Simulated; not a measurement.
# Zn3BAs: a trial structure relaxed, part 2 of 2

Where does this trial cell of Zn3BAs go when cell and atoms are let free?

DFT PBE, scalar-relativistic, plane waves, PAW. The steps go on from the part before.

## Step 4: Final relaxation

The end of the coarse run is made exact in the group found at a tolerance of 0.06 Å and reduced to its primitive cell.

File input.yaml:

```yaml
crystal:
  lattice:
    - [4.2637185895, 0.0, 0.0]
    - [0.0, 4.2637185895, 0.0]
    - [0.0, 0.0, 4.2637185895]
  atoms:
    - { symbol: Zn, position: [0.0, 0.5, 0.5] }
    - { symbol: Zn, position: [0.5, 0.0, 0.5] }
    - { symbol: Zn, position: [0.5, 0.5, 0.0] }
    - { symbol: B, position: [0.5, 0.5, 0.5] }
    - { symbol: As, position: [0.0, 0.0, 0.0] }
basis:
  ecutwfc: 420
kpoints:
  mp_grid: { grid: [10, 10, 10] }
hamiltonian:
  xc: pbe
scf:
  occupations: { method: gaussian, width: 0.1 }
output:
  forces: true
  stress: true
  eigenvalues: true
relax:
  adjacent_minimum: "off"
  f_tol: 0.01
  max_steps: 80
  cell: { stress_tol: 0.05 }
```

The run is started by

```bash
> dft run input.yaml --threads 1 --pin off --max-ram 2048MiB --backend cpu --events-out ev --progress --plain --runs-dir out
```

Log:

```text
Warning: RAYON_NUM_THREADS=1 ignored (pool sized by the plan → 1); use --threads N
Engine: dft, aarch64-unknown-linux-gnu
Pseudopotentials: kind: paw
Pseudopotential: Zn, paw, valence charge 12, recommended cutoff 420 eV (normal), Zn.paw
Pseudopotential: B, paw, valence charge 3, recommended cutoff 420 eV (normal), B.paw
Pseudopotential: As, paw, valence charge 15, recommended cutoff 420 eV (normal), As.paw
Functional definition: PBE
  parameter kappa = 0.804
  parameter beta = 0.06672455060314922
  exchange = pbe_x(kappa = kappa, mu = beta*pi^2/3)
  correlation = pbe_c(beta = beta)
Crystal: 5 atoms, lattice volume = 77.511 Å³
Basis set: ecut = 420 eV, 1503 PW (Γ), exchange–correlation on 60×60×60 points (8 copies of the dense FFT grid, shifted against one another)
Bands: 33, of which v1, the nominal top of the filled ones, is band 27 counted from 1 (26 counted from 0)
Symmetry: 48 space group operations
Space group: Pm-3m (ITA 221), of the structure as read, at distance tolerance 4.3e-5 Å
k-points: 56 of 1000
Non-local potential: Zn, projectors of the file, l = 0: 2, l = 1: 2, l = 2: 3, l = 3: 1
Non-local potential: B, projectors of the file, l = 0: 2, l = 1: 2, l = 2: 1
Non-local potential: As, projectors of the file, l = 0: 2, l = 1: 2, l = 2: 3, l = 3: 1
PAW form: soft (Blöchl's): semilocal exchange-correlation on the pseudo side does not see the compensation charge
PAW one-centre angular grid: Zn, 590 points (default); XC on 64 Gauss nodes
PAW one-centre angular grid: B, 110 points (default); XC on 64 Gauss nodes
PAW one-centre angular grid: As, 590 points (default); XC on 64 Gauss nodes
Initial density: superposition of atomic densities (neutral atoms: chi_scale 0, normalization atom), corrected by the library's trained network
Initial wavefunctions: pseudopotential atomic-orbital guess
Functional: x = pbe(κ = 0.804, μ = 0.2195149727645171), c = pbe(β = 0.06672455060314922)
SCF iter   1: F=—  HF=-14967.056204 eV  |F-HF|=—  |Δ(HF+E_count)|=         —  Δρ=2.97e-3  dr2=1.76e-2  ethr=1.77e-3  ⟨swp⟩=6.1  Hψ=8277  notcnv=0  defer=4
preconditioner: auto → Kerker (q_TF=auto, 2.569 Å⁻¹)  [metal: Δε(μ)=0.014 eV  Ē_g=9.986 eV  σ=0.100 eV  W_gap=0.08  n_scr=26 (ndim 8)  ℏωp=28.0 eV  f_vac=0.000  D(μ)=2.63/eV (n_scr^D=18)]
SCF iter   2: F=—  HF=-14967.053331 eV  |F-HF|=—  |Δ(HF+E_count)|=   2.87e-3  Δρ=1.44e-3  dr2=4.26e-3  ethr=3.25e-5  ⟨swp⟩=1.0  Hψ=2296  notcnv=0  defer=6
SCF iter   3: F=—  HF=-14967.052439 eV  |F-HF|=—  |Δ(HF+E_count)|=   8.93e-4  Δρ=6.89e-4  dr2=3.63e-4  ethr=7.88e-6  ⟨swp⟩=2.0  Hψ=3239  notcnv=0  defer=11
SCF iter   4: F=—  HF=-14967.052312 eV  |F-HF|=—  |Δ(HF+E_count)|=   1.27e-4  Δρ=2.72e-4  dr2=7.05e-5  ethr=6.72e-7  ⟨swp⟩=2.0  Hψ=3311  notcnv=0  defer=8
SCF iter   5: F=—  HF=-14967.052272 eV  |F-HF|=—  |Δ(HF+E_count)|=   3.96e-5  Δρ=1.57e-4  dr2=1.26e-5  ethr=1.30e-7  ⟨swp⟩=2.0  Hψ=2977  notcnv=0  defer=11
SCF iter   6: F=—  HF=-14967.052267 eV  |F-HF|=—  |Δ(HF+E_count)|=   5.60e-6  Δρ=4.74e-5  dr2=2.26e-6  ethr=2.33e-8  ⟨swp⟩=2.0  Hψ=3189  notcnv=0  defer=9
SCF iter   7: F=—  HF=-14967.052267 eV  |F-HF|=—  |Δ(HF+E_count)|=   5.52e-8  Δρ=1.76e-5  dr2=1.89e-7  ethr=4.18e-9  ⟨swp⟩=2.0  Hψ=3028  notcnv=0  defer=9
SCF iter   8: F=-14967.052267 eV  HF=-14967.052267 eV  |F-HF|=2.10e-9  |Δ(HF+E_count)|=   3.42e-8  Δρ=3.33e-6  dr2=8.59e-9  ethr=1.85e-10  ⟨swp⟩=7.8  Hψ=7769  notcnv=0
SCF 1 converged in 8 iterations: F = -14967.052267 eV  dr2 = 8.59e-9
relax step   1: F+E_penalty+E_count = -14967.05226677 eV  Δ(F+E_penalty+E_count) = +0.000e0 eV  max|allowed force component| = 3.048e-29 eV/Å  Δτ_max = 0.0000 Å  P = -0.267 GPa  Ω = 77.511 Å³  (8 SCF iters, dr2 threshold 1.00e-7 eV, accepted)
Crystal: 5 atoms, lattice volume = 77.324 Å³
Initial density: handed on by an earlier stage of this run
Initial wavefunctions: those handed on with the density
iter 1 solved again at ethr=2.74e-7 eV; its pass at ethr=3.10e-3 eV (dr2=1.48e-4 eV) is discarded
SCF iter   1: F=—  HF=-14967.052670 eV  |F-HF|=—  |Δ(HF+E_count)|=         —  Δρ=3.01e-4  dr2=1.52e-4  ethr=2.74e-7  ⟨swp⟩=2.3  Hψ=8241  notcnv=0
preconditioner: auto → Kerker (q_TF=auto, 2.570 Å⁻¹)  [metal: Δε(μ)=0.025 eV  Ē_g=10.002 eV  σ=0.100 eV  W_gap=0.14  n_scr=26 (ndim 8)  ℏωp=28.0 eV  f_vac=0.000  D(μ)=2.55/eV (n_scr^D=18)]
SCF iter   2: F=—  HF=-14967.052611 eV  |F-HF|=—  |Δ(HF+E_count)|=   5.92e-5  Δρ=1.13e-4  dr2=2.86e-5  ethr=2.74e-7  ⟨swp⟩=2.1  Hψ=2366  notcnv=0
SCF iter   3: F=—  HF=-14967.052605 eV  |F-HF|=—  |Δ(HF+E_count)|=   6.15e-6  Δρ=8.06e-5  dr2=3.57e-6  ethr=5.30e-8  ⟨swp⟩=2.0  Hψ=3020  notcnv=0
SCF iter   4: F=—  HF=-14967.052603 eV  |F-HF|=—  |Δ(HF+E_count)|=   1.68e-6  Δρ=2.05e-5  dr2=3.51e-7  ethr=6.61e-9  ⟨swp⟩=2.0  Hψ=2972  notcnv=0
SCF iter   5: F=-14967.052603 eV  HF=-14967.052603 eV  |F-HF|=2.80e-8  |Δ(HF+E_count)|=   5.57e-8  Δρ=6.39e-6  dr2=3.93e-8  ethr=3.30e-10  ⟨swp⟩=4.3  Hψ=6848  notcnv=0
SCF 2 converged in 5 iterations: F = -14967.052603 eV  dr2 = 3.93e-8
relax step   2: F+E_penalty+E_count = -14967.05260303 eV  Δ(F+E_penalty+E_count) = -3.363e-4 eV  max|allowed force component| = 9.348e-30 eV/Å  Δτ_max = 0.0000 Å  P = -0.066 GPa  Ω = 77.324 Å³  energy of the carried Pulay correction = +1.413e-4 eV  (5 SCF iters, dr2 threshold 1.78e-7 eV, accepted)
Crystal: 5 atoms, lattice volume = 77.263 Å³
iter 1 solved again at ethr=3.03e-8 eV; its pass at ethr=3.10e-3 eV (dr2=1.64e-5 eV) is discarded
SCF iter   1: F=—  HF=-14967.052695 eV  |F-HF|=—  |Δ(HF+E_count)|=         —  Δρ=9.79e-5  dr2=1.67e-5  ethr=3.03e-8  ⟨swp⟩=2.3  Hψ=8229  notcnv=0
preconditioner: auto → Kerker (q_TF=auto, 2.570 Å⁻¹)  [metal: Δε(μ)=0.026 eV  Ē_g=10.008 eV  σ=0.100 eV  W_gap=0.15  n_scr=26 (ndim 8)  ℏωp=28.0 eV  f_vac=0.000  D(μ)=2.54/eV (n_scr^D=18)]
SCF iter   2: F=—  HF=-14967.052666 eV  |F-HF|=—  |Δ(HF+E_count)|=   2.94e-5  Δρ=3.80e-5  dr2=3.32e-6  ethr=3.03e-8  ⟨swp⟩=2.0  Hψ=2463  notcnv=0
SCF iter   3: F=—  HF=-14967.052662 eV  |F-HF|=—  |Δ(HF+E_count)|=   3.80e-6  Δρ=2.77e-5  dr2=4.35e-7  ethr=6.14e-9  ⟨swp⟩=2.0  Hψ=3018  notcnv=0
SCF iter   4: F=—  HF=-14967.052662 eV  |F-HF|=—  |Δ(HF+E_count)|=   1.97e-7  Δρ=8.16e-6  dr2=6.02e-8  ethr=8.06e-10  ⟨swp⟩=2.0  Hψ=2965  notcnv=0
SCF iter   5: F=-14967.052662 eV  HF=-14967.052662 eV  |F-HF|=2.22e-9  |Δ(HF+E_count)|=   8.57e-9  Δρ=2.19e-6  dr2=4.44e-9  ethr=2.02e-11  ⟨swp⟩=4.1  Hψ=6689  notcnv=0
SCF 3 converged in 5 iterations: F = -14967.052662 eV  dr2 = 4.44e-9
relax step   3: F+E_penalty+E_count = -14967.05266203 eV  Δ(F+E_penalty+E_count) = -5.901e-5 eV  max|allowed force component| = 1.699e-29 eV/Å  Δτ_max = 0.0000 Å  P = +0.000 GPa  Ω = 77.263 Å³  energy of the carried Pulay correction = +1.877e-4 eV  (5 SCF iters, dr2 threshold 1.09e-8 eV, accepted)
Initial wavefunctions: pseudopotential atomic-orbital guess (no wavefunctions were taken with the density)
iter 1 solved again at ethr=2.20e-8 eV; its pass at ethr=3.10e-3 eV (dr2=1.19e-5 eV) is discarded
SCF iter   1: F=—  HF=-14967.052457 eV  |F-HF|=—  |Δ(HF+E_count)|=         —  Δρ=8.55e-6  dr2=1.53e-8  ethr=2.20e-8  ⟨swp⟩=2.8  Hψ=12439  notcnv=0
preconditioner: auto → Kerker (q_TF=auto, 2.570 Å⁻¹)  [metal: Δε(μ)=0.027 eV  Ē_g=10.009 eV  σ=0.100 eV  W_gap=0.15  n_scr=26 (ndim 8)  ℏωp=28.0 eV  f_vac=0.000  D(μ)=2.55/eV (n_scr^D=18)]
SCF iter   2: F=—  HF=-14967.052428 eV  |F-HF|=—  |Δ(HF+E_count)|=   2.89e-5  Δρ=1.09e-5  dr2=4.31e-8  ethr=2.83e-11  ⟨swp⟩=2.7  Hψ=4032  notcnv=0
SCF iter   3: F=—  HF=-14967.052428 eV  |F-HF|=—  |Δ(HF+E_count)|=   3.01e-9  Δρ=2.78e-6  dr2=2.73e-9  ethr=2.83e-11  ⟨swp⟩=2.0  Hψ=2995  notcnv=0
SCF iter   4: F=—  HF=-14967.052428 eV  |F-HF|=—  |Δ(HF+E_count)|=   2.26e-9  Δρ=7.34e-7  dr2=4.03e-10  ethr=5.06e-12  ⟨swp⟩=2.0  Hψ=3032  notcnv=0
SCF iter   5: F=—  HF=-14967.052428 eV  |F-HF|=—  |Δ(HF+E_count)|=  4.91e-11  Δρ=3.67e-7  dr2=6.32e-11  ethr=1.00e-12  ⟨swp⟩=2.0  Hψ=3290  notcnv=0
SCF iter   6: F=-14967.052428 eV  HF=-14967.052428 eV  |F-HF|=3.64e-12  |Δ(HF+E_count)|=  9.82e-11  Δρ=1.50e-7  dr2=1.56e-11  ethr=1.00e-12  ⟨swp⟩=4.5  Hψ=6791  notcnv=0
SCF 4 converged in 6 iterations: F = -14967.052428 eV  dr2 = 1.56e-11
relax step   4: F+E_penalty+E_count = -14967.05242758 eV  Δ(F+E_penalty+E_count) = +2.345e-4 eV  max|allowed force component| = 9.522e-29 eV/Å  Δτ_max = 0.0000 Å  P = +0.001 GPa  Ω = 77.263 Å³  stress off target by 1.25e-3 GPa  SCF on the basis re-selected at this cell (its energy is not comparable with the rows above)  (6 SCF iters)
basis re-selected at this cell: Δ(F+E_penalty+E_count) = +2.345e-4 eV, ΔP = +0.001 GPa vs the last step (what re-selecting the basis moved, of the pressure what is left beyond the Pulay correction that the steps carried, after the strain that the cell walked since its last selection, with what the two solves' SCF thresholds leave and, on support functions, any second-order correction that the steps lacked; it is no measure of the basis error at this ecutwfc). This SCF's stress stands 1.25e-3 GPa from its target on what of the cell is left free (relax.cell.stress_tol is 5.00e-2 GPa) and its largest allowed force component is 9.52e-29 eV/Å (relax.f_tol is 1.00e-2 eV/Å): within both
SCF converged after 6 iterations
Free energy (F): -14967.052428 eV
Harris-Foulkes:  -14967.052428 eV  (|F-HF|=3.64e-12)
Internal energy: -14967.039702 eV  (E = F + TS)
E sigma→0 (E₀):  -14967.046065 eV
Entropy (-TS):   -0.012726 eV (-2.545 meV/atom)
Fermi energy:    10.014080 eV
--- Per-component energies (eV) ---
  E_band       = -99.958228
  E_kinetic    = 540.116819
  E_local      = -6416.899837  (includes V_loc(G=0)·N_el)
  E_nonlocal   = 1177.303670
  E_hartree    = 2911.033739
  E_xc         = -521.957597
  E_vxc        = -271.912909  (∫ρ·V_xc dr)
  E_paw        = -7391.000332  (= ΣΔE_a)
  E_vpaw       = -950.632218  (= ΣTr[D̂ρ^β])
  E_aug_tail   = -0.001023  (compensation charges beyond the density's cutoff)
  E_ewald      = -5265.635140
  E_smearing   = -0.012726  (= −TS)
  E_closure    = 0.000000  (closes the sum)
  Σ components = -14967.052428   (vs F -14967.052428, Δ=0.00e0)
--- Forces (eV/Å), atoms counted from 1 ---
  atom   1  Zn    -0.00000000     0.00000000    -0.00000000
  atom   2  Zn    -0.00000000    -0.00000000    -0.00000000
  atom   3  Zn    -0.00000000    -0.00000000     0.00000000
  atom   4  B      0.00000000     0.00000000     0.00000000
  atom   5  As    -0.00000000    -0.00000000     0.00000000
  max |Σ_I F_I| component: 1.34e-28 eV/Å
--- Stress (GPa, compression-positive) ---
        0.001247      -0.000000       0.000000
       -0.000000       0.001247      -0.000000
        0.000000      -0.000000       0.001247
  P = ⅓ Tr σ = 0.0012 GPa (0.012 kbar)
--- Band table (eV; the first three rows and the last of 56) ---
  k-point 0: bands = ["-25.4748", "-25.4748", "-25.4747", "-25.4747", "-25.4747", "-2.1549", "0.3526", "2.4014", "2.4014", "2.4014", "2.5616", "2.5616", "2.8837", "2.8837", "2.8837", "2.8871", "2.8871", "3.1154", "3.1775", "3.1775", "3.1775", "4.6135", "6.3504", "6.3504", "6.3504", "9.9897", "9.9897", "10.4434", "10.4434", "10.4434", "13.9061", "16.9207", "16.9207"]
  k-point 1: bands = ["-25.4748", "-25.4747", "-25.4747", "-25.4747", "-25.4747", "-2.0879", "0.3572", "2.4061", "2.4099", "2.4099", "2.5602", "2.5763", "2.8514", "2.8754", "2.8754", "2.8793", "2.8875", "3.1069", "3.1442", "3.1442", "3.1776", "4.3659", "6.2694", "6.4570", "6.4570", "10.0519", "10.1908", "10.3813", "10.3813", "10.5256", "14.2140", "16.2186", "16.4358"]
  k-point 2: bands = ["-25.4748", "-25.4747", "-25.4747", "-25.4747", "-25.4746", "-1.8918", "0.3507", "2.4186", "2.4354", "2.4354", "2.5496", "2.6175", "2.7440", "2.8498", "2.8498", "2.8676", "2.8885", "3.0619", "3.0619", "3.0821", "3.1776", "3.8033", "6.1792", "6.7575", "6.7575", "9.6729", "10.1711", "10.1711", "10.2374", "11.8018", "14.8911", "15.0525", "15.8385"]
  k-point 55: bands = ["-25.4750", "-25.4750", "-25.4750", "-25.4739", "-25.4739", "-0.3615", "1.8162", "1.8162", "1.8162", "2.3487", "2.6959", "2.6959", "2.6959", "2.7840", "2.7840", "2.7840", "2.9508", "2.9508", "3.1259", "3.1259", "3.1259", "3.2343", "6.0329", "6.0329", "6.0329", "6.3172", "6.3172", "6.3172", "17.0539", "17.0539", "17.0539", "17.1799", "17.1799"]
--- Relaxed structure (3 steps of the walk, 3 accepted, 1 SCFs on fresh bases) ---
  F+E_penalty+E_count = -14967.05242758 eV   max|allowed force component| = 9.522e-29 eV/Å   (the final SCF, on the basis selected at the relaxed cell)
  cell:  # Å, volume = 77.2626 Å³
    - [4.259152394690049, 1.6851887013388314e-34, -3.209883240645393e-35]
    - [1.6851887013388314e-34, 4.259152394690049, 0.0]
    - [-1.6049416203226965e-35, 0.0, 4.259152394690049]
  atoms:
    - { symbol: Zn, position: [-6.763765977196375e-38, 0.49999999999999994, 0.49999999999999994] }
    - { symbol: Zn, position: [0.49999999999999994, 1.4703839348638646e-39, 0.49999999999999994] }
    - { symbol: Zn, position: [0.49999999999999994, 0.49999999999999994, -1.911499081515958e-38] }
    - { symbol: B, position: [0.49999999999999994, 0.49999999999999994, 0.49999999999999994] }
    - { symbol: As, position: [9.410457020957532e-38, -4.999305288841431e-38, 1.7644606905971973e-38] }
```

It took 35 s on 1 thread of Arm Neoverse V2, shared host; peak memory 0.49 GiB.

The steps of the relaxation:

```csv
step,energy from step 1 (eV/cell),largest force component (eV/Å),pressure (GPa),volume (Å³)
1,0.0000,0.0000,-0.27,77.51
2,-0.0003,0.0000,-0.07,77.32
3,-0.0004,0.0000,0.00,77.26
4,-0.0002,0.0000,0.00,77.26
```

Step 1 is the start. Step 4 repeats the geometry before it on a plane-wave basis chosen anew for that cell, so its energy need not be comparable with the rows above.

|  | before | after | change |
| --- | --- | --- | --- |
| a (Å) | 4.264 | 4.259 | -0.1 % |
| b (Å) | 4.264 | 4.259 | -0.1 % |
| c (Å) | 4.264 | 4.259 | -0.1 % |
| volume (Å³/atom) | 15.50 | 15.45 | -0.3 % |
| shortest distance (Å) | 2.132 | 2.130 | -0.1 % |
| space group (0.01 Å) | Pm-3m | Pm-3m | same |

Forces and stress were held to the start's 48 operations: a distortion of lower symmetry was not tested.

## Step 5: What came out

The summary covers parts 1 to 2. Changes of volume or cell count from the first structure of part 1.

| quantity | value |
| --- | --- |
| symmetry at the end (tolerance 0.05 Å) | space group Pm-3m (No. 221) |
| conventional cell | a = 4.259 Å, b = 4.259 Å, c = 4.259 Å, α = 90.00°, β = 90.00°, γ = 90.00° |
| volume | 15.45 Å³/atom |
| energy over the elements | +0.42 eV/atom |
| gap on the mesh | none (metal) |

What this shows: The space group Pm-3m (No. 221) is kept, and the volume per atom grows by 5.6 % from the first guess. The formation energy is positive, so the separate elements lie lower. No finished test with a distortion of lower symmetry is shown, so the end may be a saddle point.
